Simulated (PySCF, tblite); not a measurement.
# C5H21NO5Si2, a solvent cluster: interaction energy and NMR shifts, part 2 of 4

tblite 0.8.0 and PySCF 2.14.0. Atoms count from 0, parts from 1. The steps go on from the part before.

### 3 Interaction energy: PBE0-D3(BJ)/def2-SVP

What the job is given:

```
{"job": {"kind": "inter", "xc": "PBE0", "basis": "def2-SVP", "disp": "d3bj", "pairs": true}, "charge": 0, "multiplicity": 1, "parts": [{"atoms": "0-15", "charge": 0, "multiplicity": 1}, {"atoms": "16-21", "charge": 0, "multiplicity": 1}, {"atoms": "22-27", "charge": 0, "multiplicity": 1}, {"atoms": "28-33", "charge": 0, "multiplicity": 1}]}
C     -0.172348     1.326671     3.622917
C      0.266660     1.227990     2.196700
O      1.422416     0.976883     1.901477
Si    -1.068975     1.524801     0.856652
O     -0.739819     0.735255    -0.514699
Si     0.435446     0.393305    -1.623458
N      1.592543    -0.571312    -0.806842
H      0.667489     1.263561     4.310218
H     -0.861350     0.504548     3.802575
H     -0.716343     2.254645     3.769460
H     -1.015025     2.970486     0.565474
H     -2.412200     1.144069     1.267293
H     -0.284089    -0.463610    -2.571033
H      0.829553     1.671521    -2.209943
H      2.432253    -0.832267    -1.296671
H      1.826758    -0.287559     0.134563
C     -3.884381    -1.009899    -0.826910
O     -2.601930    -1.474473    -0.473673
H     -4.593849    -1.784912    -0.540650
H     -4.134844    -0.082178    -0.301143
H     -3.965817    -0.839000    -1.903979
H     -1.950295    -0.799832    -0.714271
C     -0.134588    -1.997330     1.821853
O     -1.200017    -1.075441     1.894215
H      0.671261    -1.617695     2.449114
H     -0.450146    -2.977144     2.198975
H      0.230015    -2.102182     0.796745
H     -1.863042    -1.350840     1.235246
C      2.371247     3.603063    -0.132726
O      2.915708     2.310470    -0.119004
H      2.851548     4.142192    -0.948711
H      1.288397     3.583579    -0.308110
H      2.565265     4.139219     0.803391
H      2.482938     1.800477     0.584672
```

With the program's defaults for keys left out, this is: PBE0-D3(BJ)/def2-SVP interaction energy, counterpoise and uncorrected, gas phase.

The log of the run:

```text
part 1, own basis, geometry of the cluster
coarse grid: 14240 points
cycle   1  E = -864.5927942849  dE =  7.975e-01  |g| = 1.060e+00  |ddm| = 3.975e+00
cycle   2  E = -863.9358706550  dE =  6.569e-01  |g| = 2.082e+00  |ddm| = 3.020e+00
cycle   3  E = -864.8051047992  dE = -8.692e-01  |g| = 2.578e-01  |ddm| = 2.284e+00
cycle   4  E = -864.8170689421  dE = -1.196e-02  |g| = 1.162e-01  |ddm| = 2.936e-01
cycle   5  E = -864.8195339169  dE = -2.465e-03  |g| = 2.869e-02  |ddm| = 1.092e-01
cycle   6  E = -864.8197022154  dE = -1.683e-04  |g| = 7.597e-03  |ddm| = 2.958e-02
cycle   7  E = -864.8197142809  dE = -1.207e-05  |g| = 2.060e-03  |ddm| = 8.836e-03
cycle   8  E = -864.8197151561  dE = -8.752e-07  |g| = 5.627e-04  |ddm| = 2.396e-03
final grid: 128024 points
cycle   9  E = -864.9364740214  dE = -6.779e-06  |g| = 1.195e-02  |ddm| = 2.300e-02
cycle  10  E = -864.9364006811  dE =  7.334e-05  |g| = 2.262e-02  |ddm| = 2.651e-02
cycle  11  E = -864.9365020558  dE = -1.014e-04  |g| = 2.387e-03  |ddm| = 1.843e-02
cycle  12  E = -864.9365032287  dE = -1.173e-06  |g| = 2.963e-04  |ddm| = 2.213e-03
cycle  13  E = -864.9365032457  dE = -1.700e-08  |g| = 1.105e-04  |ddm| = 3.556e-04
cycle  14  E = -864.9365032482  dE = -2.493e-09  |g| = 2.741e-05  |ddm| = 1.082e-04
cycle  15  E = -864.9365032484  dE = -1.646e-10  |g| = 9.748e-06  |ddm| = 3.383e-05
converged SCF energy = -864.9365032484

part 2, own basis, geometry of the cluster
coarse grid: 4656 points
cycle   1  E = -115.4146178723  dE =  6.154e-02  |g| = 5.713e-01  |ddm| = 2.149e+00
cycle   2  E = -115.3661603888  dE =  4.846e-02  |g| = 7.709e-01  |ddm| = 1.018e+00
cycle   3  E = -115.4764737438  dE = -1.103e-01  |g| = 4.041e-02  |ddm| = 6.079e-01
cycle   4  E = -115.4767581228  dE = -2.844e-04  |g| = 1.611e-02  |ddm| = 3.740e-02
cycle   5  E = -115.4768195074  dE = -6.138e-05  |g| = 3.541e-03  |ddm| = 1.547e-02
cycle   6  E = -115.4768222993  dE = -2.792e-06  |g| = 1.875e-04  |ddm| = 2.738e-03
final grid: 43904 points
cycle   7  E = -115.4980357294  dE = -1.011e-05  |g| = 6.614e-03  |ddm| = 1.351e-02
cycle   8  E = -115.4980302591  dE =  5.470e-06  |g| = 8.548e-03  |ddm| = 1.010e-02
cycle   9  E = -115.4980449534  dE = -1.469e-05  |g| = 5.895e-04  |ddm| = 5.688e-03
cycle  10  E = -115.4980450281  dE = -7.470e-08  |g| = 6.481e-05  |ddm| = 5.307e-04
cycle  11  E = -115.4980450290  dE = -8.298e-10  |g| = 8.342e-06  |ddm| = 4.915e-05
converged SCF energy = -115.4980450290

part 3, own basis, geometry of the cluster
coarse grid: 4656 points
cycle   1  E = -115.4138435443  dE =  5.720e-02  |g| = 5.720e-01  |ddm| = 2.147e+00
cycle   2  E = -115.3641235706  dE =  4.972e-02  |g| = 7.758e-01  |ddm| = 1.022e+00
cycle   3  E = -115.4760914934  dE = -1.120e-01  |g| = 4.063e-02  |ddm| = 6.112e-01
cycle   4  E = -115.4763793581  dE = -2.879e-04  |g| = 1.627e-02  |ddm| = 3.773e-02
cycle   5  E = -115.4764420023  dE = -6.264e-05  |g| = 3.569e-03  |ddm| = 1.562e-02
cycle   6  E = -115.4764448362  dE = -2.834e-06  |g| = 1.927e-04  |ddm| = 2.762e-03
final grid: 43904 points
cycle   7  E = -115.4976522980  dE = -1.049e-05  |g| = 6.557e-03  |ddm| = 1.370e-02
cycle   8  E = -115.4976467476  dE =  5.550e-06  |g| = 8.526e-03  |ddm| = 1.003e-02
cycle   9  E = -115.4976613485  dE = -1.460e-05  |g| = 5.895e-04  |ddm| = 5.669e-03
cycle  10  E = -115.4976614233  dE = -7.482e-08  |g| = 6.460e-05  |ddm| = 5.301e-04
cycle  11  E = -115.4976614241  dE = -8.288e-10  |g| = 8.372e-06  |ddm| = 4.950e-05
converged SCF energy = -115.4976614241

part 4, own basis, geometry of the cluster
coarse grid: 4656 points
cycle   1  E = -115.4150043689  dE =  6.599e-02  |g| = 5.704e-01  |ddm| = 2.150e+00
cycle   2  E = -115.3668168404  dE =  4.819e-02  |g| = 7.694e-01  |ddm| = 1.018e+00
cycle   3  E = -115.4767159851  dE = -1.099e-01  |g| = 3.979e-02  |ddm| = 6.083e-01
cycle   4  E = -115.4769904626  dE = -2.745e-04  |g| = 1.577e-02  |ddm| = 3.656e-02
cycle   5  E = -115.4770490309  dE = -5.857e-05  |g| = 3.587e-03  |ddm| = 1.523e-02
cycle   6  E = -115.4770519053  dE = -2.874e-06  |g| = 1.891e-04  |ddm| = 2.781e-03
final grid: 43904 points
cycle   7  E = -115.4981548190  dE = -1.023e-05  |g| = 6.428e-03  |ddm| = 1.383e-02
cycle   8  E = -115.4981497887  dE =  5.030e-06  |g| = 8.259e-03  |ddm| = 9.757e-03
cycle   9  E = -115.4981634750  dE = -1.369e-05  |g| = 5.697e-04  |ddm| = 5.499e-03
cycle  10  E = -115.4981635445  dE = -6.945e-08  |g| = 6.385e-05  |ddm| = 5.156e-04
cycle  11  E = -115.4981635453  dE = -8.320e-10  |g| = 8.521e-06  |ddm| = 5.026e-05
converged SCF energy = -115.4981635453

part 1, own basis, relaxed alone
coarse grid: 14240 points
cycle   1  E = -864.5985337008  dE =  8.102e-01  |g| = 1.053e+00  |ddm| = 3.981e+00
cycle   2  E = -863.9836477145  dE =  6.149e-01  |g| = 2.032e+00  |ddm| = 3.001e+00
cycle   3  E = -864.8063477869  dE = -8.227e-01  |g| = 2.602e-01  |ddm| = 2.277e+00
cycle   4  E = -864.8188652197  dE = -1.252e-02  |g| = 1.077e-01  |ddm| = 2.860e-01
cycle   5  E = -864.8209556151  dE = -2.090e-03  |g| = 2.671e-02  |ddm| = 1.008e-01
cycle   6  E = -864.8211026685  dE = -1.471e-04  |g| = 7.090e-03  |ddm| = 2.781e-02
cycle   7  E = -864.8211131157  dE = -1.045e-05  |g| = 1.932e-03  |ddm| = 8.349e-03
cycle   8  E = -864.8211138867  dE = -7.710e-07  |g| = 5.228e-04  |ddm| = 2.298e-03
final grid: 128024 points
cycle   9  E = -864.9383078348  dE = -5.339e-06  |g| = 1.235e-02  |ddm| = 2.586e-02
cycle  10  E = -864.9382297407  dE =  7.809e-05  |g| = 2.339e-02  |ddm| = 2.738e-02
cycle  11  E = -864.9383376846  dE = -1.079e-04  |g| = 2.342e-03  |ddm| = 1.911e-02
cycle  12  E = -864.9383388112  dE = -1.127e-06  |g| = 2.803e-04  |ddm| = 2.151e-03
cycle  13  E = -864.9383388264  dE = -1.517e-08  |g| = 1.130e-04  |ddm| = 3.624e-04
cycle  14  E = -864.9383388290  dE = -2.613e-09  |g| = 2.567e-05  |ddm| = 1.077e-04
cycle  15  E = -864.9383388291  dE = -1.414e-10  |g| = 9.214e-06  |ddm| = 3.213e-05
converged SCF energy = -864.9383388291

part 2, own basis, relaxed alone
coarse grid: 4656 points
cycle   1  E = -115.4147354713  dE =  6.784e-02  |g| = 5.715e-01  |ddm| = 2.151e+00
cycle   2  E = -115.3671492075  dE =  4.759e-02  |g| = 7.681e-01  |ddm| = 1.016e+00
cycle   3  E = -115.4764748251  dE = -1.093e-01  |g| = 4.012e-02  |ddm| = 6.058e-01
cycle   4  E = -115.4767550403  dE = -2.802e-04  |g| = 1.595e-02  |ddm| = 3.705e-02
cycle   5  E = -115.4768150934  dE = -6.005e-05  |g| = 3.535e-03  |ddm| = 1.534e-02
cycle   6  E = -115.4768178765  dE = -2.783e-06  |g| = 1.855e-04  |ddm| = 2.735e-03
final grid: 43904 points
cycle   7  E = -115.4981241609  dE = -9.191e-06  |g| = 6.523e-03  |ddm| = 1.256e-02
cycle   8  E = -115.4981189357  dE =  5.225e-06  |g| = 8.407e-03  |ddm| = 9.991e-03
cycle   9  E = -115.4981331805  dE = -1.424e-05  |g| = 5.762e-04  |ddm| = 5.594e-03
cycle  10  E = -115.4981332518  dE = -7.126e-08  |g| = 6.203e-05  |ddm| = 5.140e-04
cycle  11  E = -115.4981332525  dE = -7.383e-10  |g| = 8.232e-06  |ddm| = 4.793e-05
converged SCF energy = -115.4981332525

part 3, own basis, relaxed alone: E = -115.4981332525 (as before)

part 4, own basis, relaxed alone: E = -115.4981332525 (as before)

cluster
final grid: 259736 points
cycle   1  E = -1211.4758241323  dE = -4.871e-02  |g| = 8.970e-02  |ddm| = 1.241e+00
cycle   2  E = -1211.4737354976  dE =  2.089e-03  |g| = 1.478e-01  |ddm| = 2.177e-01
cycle   3  E = -1211.4779898805  dE = -4.254e-03  |g| = 2.403e-02  |ddm| = 1.315e-01
cycle   4  E = -1211.4780889194  dE = -9.904e-05  |g| = 9.718e-03  |ddm| = 2.872e-02
cycle   5  E = -1211.4781072508  dE = -1.833e-05  |g| = 2.791e-03  |ddm| = 1.052e-02
cycle   6  E = -1211.4781089607  dE = -1.710e-06  |g| = 7.870e-04  |ddm| = 3.404e-03
cycle   7  E = -1211.4781091028  dE = -1.421e-07  |g| = 2.008e-04  |ddm| = 8.905e-04
cycle   8  E = -1211.4781091142  dE = -1.135e-08  |g| = 9.195e-05  |ddm| = 3.078e-04
cycle   9  E = -1211.4781091172  dE = -2.999e-09  |g| = 2.703e-05  |ddm| = 1.661e-04
cycle  10  E = -1211.4781091175  dE = -3.006e-10  |g| = 1.041e-05  |ddm| = 5.496e-05
converged SCF energy = -1211.4781091175

part 1 in the basis of the cluster
final grid: 259736 points
cycle   1  E = -864.9431995378  dE = -6.705e-03  |g| = 1.367e-02  |ddm| = 5.169e-01
cycle   2  E = -864.9432256182  dE = -2.608e-05  |g| = 1.619e-02  |ddm| = 4.706e-02
cycle   3  E = -864.9432756139  dE = -5.000e-05  |g| = 4.627e-03  |ddm| = 1.772e-02
cycle   4  E = -864.9432784756  dE = -2.862e-06  |g| = 2.833e-03  |ddm| = 5.729e-03
cycle   5  E = -864.9432801280  dE = -1.652e-06  |g| = 3.386e-04  |ddm| = 2.409e-03
cycle   6  E = -864.9432801536  dE = -2.555e-08  |g| = 9.503e-05  |ddm| = 4.551e-04
cycle   7  E = -864.9432801555  dE = -1.936e-09  |g| = 3.379e-05  |ddm| = 1.266e-04
cycle   8  E = -864.9432801557  dE = -2.417e-10  |g| = 1.200e-05  |ddm| = 4.072e-05
converged SCF energy = -864.9432801557

part 2 in the basis of the cluster
final grid: 259736 points
cycle   1  E = -115.5034576755  dE = -5.409e-03  |g| = 2.411e-02  |ddm| = 3.905e-01
cycle   2  E = -115.5034491811  dE =  8.494e-06  |g| = 2.983e-02  |ddm| = 4.687e-02
cycle   3  E = -115.5036134247  dE = -1.642e-04  |g| = 2.949e-03  |ddm| = 2.336e-02
cycle   4  E = -115.5036150228  dE = -1.598e-06  |g| = 1.217e-03  |ddm| = 3.433e-03
cycle   5  E = -115.5036153913  dE = -3.686e-07  |g| = 8.178e-05  |ddm| = 1.088e-03
cycle   6  E = -115.5036153931  dE = -1.734e-09  |g| = 1.447e-05  |ddm| = 9.393e-05
cycle   7  E = -115.5036153931  dE = -5.522e-11  |g| = 1.125e-06  |ddm| = 1.715e-05
converged SCF energy = -115.5036153931

part 3 in the basis of the cluster
final grid: 259736 points
cycle   1  E = -115.5041879389  dE = -6.533e-03  |g| = 2.893e-02  |ddm| = 4.199e-01
cycle   2  E = -115.5041451289  dE =  4.281e-05  |g| = 3.688e-02  |ddm| = 5.424e-02
cycle   3  E = -115.5043965815  dE = -2.515e-04  |g| = 3.289e-03  |ddm| = 2.939e-02
cycle   4  E = -115.5043984616  dE = -1.880e-06  |g| = 1.428e-03  |ddm| = 3.780e-03
cycle   5  E = -115.5043989735  dE = -5.119e-07  |g| = 1.048e-04  |ddm| = 1.290e-03
cycle   6  E = -115.5043989763  dE = -2.839e-09  |g| = 1.530e-05  |ddm| = 1.194e-04
cycle   7  E = -115.5043989764  dE = -7.307e-11  |g| = 1.816e-06  |ddm| = 2.334e-05
converged SCF energy = -115.5043989764

part 4 in the basis of the cluster
final grid: 259736 points
cycle   1  E = -115.5020979760  dE = -3.942e-03  |g| = 1.742e-02  |ddm| = 3.986e-01
cycle   2  E = -115.5021054976  dE = -7.522e-06  |g| = 2.116e-02  |ddm| = 3.722e-02
cycle   3  E = -115.5021878680  dE = -8.237e-05  |g| = 2.134e-03  |ddm| = 1.724e-02
cycle   4  E = -115.5021887799  dE = -9.119e-07  |g| = 8.591e-04  |ddm| = 2.859e-03
cycle   5  E = -115.5021889632  dE = -1.833e-07  |g| = 7.605e-05  |ddm| = 7.766e-04
cycle   6  E = -115.5021889648  dE = -1.549e-09  |g| = 1.248e-05  |ddm| = 8.935e-05
cycle   7  E = -115.5021889648  dE = -4.525e-11  |g| = 1.160e-06  |ddm| = 1.736e-05
converged SCF energy = -115.5021889648

parts 1 and 2 in the basis of the cluster
final grid: 259736 points
cycle   1  E = -980.4503712101  dE = -1.620e-02  |g| = 3.628e-02  |ddm| = 7.440e-01
cycle   2  E = -980.4504049701  dE = -3.376e-05  |g| = 4.334e-02  |ddm| = 8.418e-02
cycle   3  E = -980.4507652464  dE = -3.603e-04  |g| = 7.905e-03  |ddm| = 4.148e-02
cycle   4  E = -980.4507742009  dE = -8.954e-06  |g| = 4.334e-03  |ddm| = 8.830e-03
cycle   5  E = -980.4507775157  dE = -3.315e-06  |g| = 1.660e-03  |ddm| = 4.419e-03
cycle   6  E = -980.4507780409  dE = -5.252e-07  |g| = 4.499e-04  |ddm| = 1.817e-03
cycle   7  E = -980.4507780811  dE = -4.022e-08  |g| = 8.957e-05  |ddm| = 4.466e-04
cycle   8  E = -980.4507780827  dE = -1.600e-09  |g| = 2.969e-05  |ddm| = 1.010e-04
cycle   9  E = -980.4507780829  dE = -1.992e-10  |g| = 6.249e-06  |ddm| = 3.309e-05
converged SCF energy = -980.4507780829

parts 1 and 3 in the basis of the cluster
final grid: 259736 points
cycle   1  E = -980.4524532466  dE = -2.042e-02  |g| = 5.803e-02  |ddm| = 8.576e-01
cycle   2  E = -980.4517411392  dE =  7.121e-04  |g| = 8.961e-02  |ddm| = 1.404e-01
cycle   3  E = -980.4532949605  dE = -1.554e-03  |g| = 1.597e-02  |ddm| = 7.903e-02
cycle   4  E = -980.4533389650  dE = -4.400e-05  |g| = 6.341e-03  |ddm| = 1.984e-02
cycle   5  E = -980.4533467819  dE = -7.817e-06  |g| = 1.644e-03  |ddm| = 6.668e-03
cycle   6  E = -980.4533474504  dE = -6.685e-07  |g| = 3.787e-04  |ddm| = 2.208e-03
cycle   7  E = -980.4533474901  dE = -3.974e-08  |g| = 8.832e-05  |ddm| = 5.326e-04
cycle   8  E = -980.4533474939  dE = -3.826e-09  |g| = 4.112e-05  |ddm| = 2.053e-04
cycle   9  E = -980.4533474946  dE = -6.607e-10  |g| = 1.834e-05  |ddm| = 8.634e-05
converged SCF energy = -980.4533474946

parts 1 and 4 in the basis of the cluster
final grid: 259736 points
cycle   1  E = -980.4479955769  dE = -1.629e-02  |g| = 4.180e-02  |ddm| = 7.868e-01
cycle   2  E = -980.4475849022  dE =  4.107e-04  |g| = 6.768e-02  |ddm| = 1.095e-01
cycle   3  E = -980.4484729320  dE = -8.880e-04  |g| = 1.206e-02  |ddm| = 6.199e-02
cycle   4  E = -980.4484982346  dE = -2.530e-05  |g| = 4.287e-03  |ddm| = 1.333e-02
cycle   5  E = -980.4485016664  dE = -3.432e-06  |g| = 1.410e-03  |ddm| = 4.837e-03
cycle   6  E = -980.4485021016  dE = -4.352e-07  |g| = 2.556e-04  |ddm| = 1.655e-03
cycle   7  E = -980.4485021179  dE = -1.632e-08  |g| = 8.872e-05  |ddm| = 3.476e-04
cycle   8  E = -980.4485021202  dE = -2.260e-09  |g| = 3.871e-05  |ddm| = 1.342e-04
cycle   9  E = -980.4485021207  dE = -4.841e-10  |g| = 1.357e-05  |ddm| = 6.307e-05
converged SCF energy = -980.4485021207

parts 2 and 3 in the basis of the cluster
final grid: 259736 points
cycle   1  E = -231.0154440147  dE = -1.804e-02  |g| = 3.685e-02  |ddm| = 6.591e-01
cycle   2  E = -231.0156172132  dE = -1.732e-04  |g| = 3.817e-02  |ddm| = 7.699e-02
cycle   3  E = -231.0158844717  dE = -2.673e-04  |g| = 7.108e-03  |ddm| = 3.361e-02
cycle   4  E = -231.0158939890  dE = -9.517e-06  |g| = 2.097e-03  |ddm| = 7.281e-03
cycle   5  E = -231.0158950220  dE = -1.033e-06  |g| = 5.569e-04  |ddm| = 2.266e-03
cycle   6  E = -231.0158950979  dE = -7.587e-08  |g| = 5.009e-05  |ddm| = 5.053e-04
cycle   7  E = -231.0158950981  dE = -2.377e-10  |g| = 4.495e-05  |ddm| = 7.866e-05
cycle   8  E = -231.0158950985  dE = -3.752e-10  |g| = 4.032e-06  |ddm| = 3.444e-05
converged SCF energy = -231.0158950985

parts 2 and 4 in the basis of the cluster
final grid: 259736 points
cycle   1  E = -231.0055773429  dE = -9.415e-03  |g| = 3.018e-02  |ddm| = 5.618e-01
cycle   2  E = -231.0055751453  dE =  2.198e-06  |g| = 3.709e-02  |ddm| = 6.030e-02
cycle   3  E = -231.0058288404  dE = -2.537e-04  |g| = 3.728e-03  |ddm| = 2.954e-02
cycle   4  E = -231.0058314766  dE = -2.636e-06  |g| = 1.509e-03  |ddm| = 4.525e-03
cycle   5  E = -231.0058320395  dE = -5.629e-07  |g| = 1.608e-04  |ddm| = 1.385e-03
cycle   6  E = -231.0058320456  dE = -6.030e-09  |g| = 4.309e-05  |ddm| = 1.681e-04
cycle   7  E = -231.0058320458  dE = -2.390e-10  |g| = 2.815e-05  |ddm| = 5.172e-05
converged SCF energy = -231.0058320458

parts 3 and 4 in the basis of the cluster
final grid: 259736 points
cycle   1  E = -231.0068989305  dE = -1.059e-02  |g| = 3.231e-02  |ddm| = 5.808e-01
cycle   2  E = -231.0068874495  dE =  1.148e-05  |g| = 3.994e-02  |ddm| = 6.369e-02
cycle   3  E = -231.0071813546  dE = -2.939e-04  |g| = 4.108e-03  |ddm| = 3.225e-02
cycle   4  E = -231.0071844884  dE = -3.134e-06  |g| = 1.613e-03  |ddm| = 4.836e-03
cycle   5  E = -231.0071851255  dE = -6.371e-07  |g| = 2.177e-04  |ddm| = 1.495e-03
cycle   6  E = -231.0071851357  dE = -1.013e-08  |g| = 6.712e-05  |ddm| = 2.239e-04
cycle   7  E = -231.0071851364  dE = -7.362e-10  |g| = 2.905e-05  |ddm| = 7.036e-05
converged SCF energy = -231.0071851364

Interaction energy (kcal/mol)
  counterpoise      -24.717
  uncorrected       -39.231
  dispersion part    -9.264
  deformation         1.482
  binding           -23.235

Decomposition of the uncorrected value (kcal/mol)
  electrostatic     -31.701
  Pauli              33.732
  orbital           -31.997
  dispersion         -9.264

Charge of each part in the cluster: -0.005 0.008 0.015 -0.018

Pairs (kcal/mol): 1-2 -4.397, 1-3 -7.082, 1-4 -4.761, 2-3 -5.759, 2-4 -0.043, 3-4 -0.457
  two-body sum -22.500, many-body rest -2.218
```

Run time: 5.2 min. Hardware: 1 thread of Intel Xeon 6975P-C, shared host; peak memory 0.86 GiB.

Contacts at this geometry (a selection, picked against the atoms' radii; other short pairs can be missing):

```csv
atoms,distance (Å),kind (by distance and angle),angle (°)
H27···O17,1.87,hydrogen bond,155
H33···O2,1.88,hydrogen bond,172
H21···O4,1.97,hydrogen bond,159
Si3···O23,2.80,tetrel bond,170
```

The decomposition goes in steps from the parts' own densities: electrostatics between them unchanged, then the rise on making their orbitals orthogonal (called Pauli here; it holds the exchange-correlation between the parts too, so it can be small or negative at long range), then orbital relaxation, then the dispersion term. Charges of the parts share the cluster's density out in proportion to the parts' own densities.

The SCF energies in the log hold no dispersion term; the tabulated energies do.

The parts:

```
part                SMILES  deformation (kcal/mol)  HOMO alone (eV)  charge in the cluster (e)
   1  CC(=O)[SiH2]O[SiH2]N                    1.15            -6.88                     -0.005
   2                    CO                    0.06            -7.54                      0.008
   3                    CO                    0.30            -7.54                      0.015
   4                    CO                   -0.02            -7.54                     -0.018
```

A deformation below zero shows that the part was relaxed at another level.

(Part 2 of 4 ends here.)
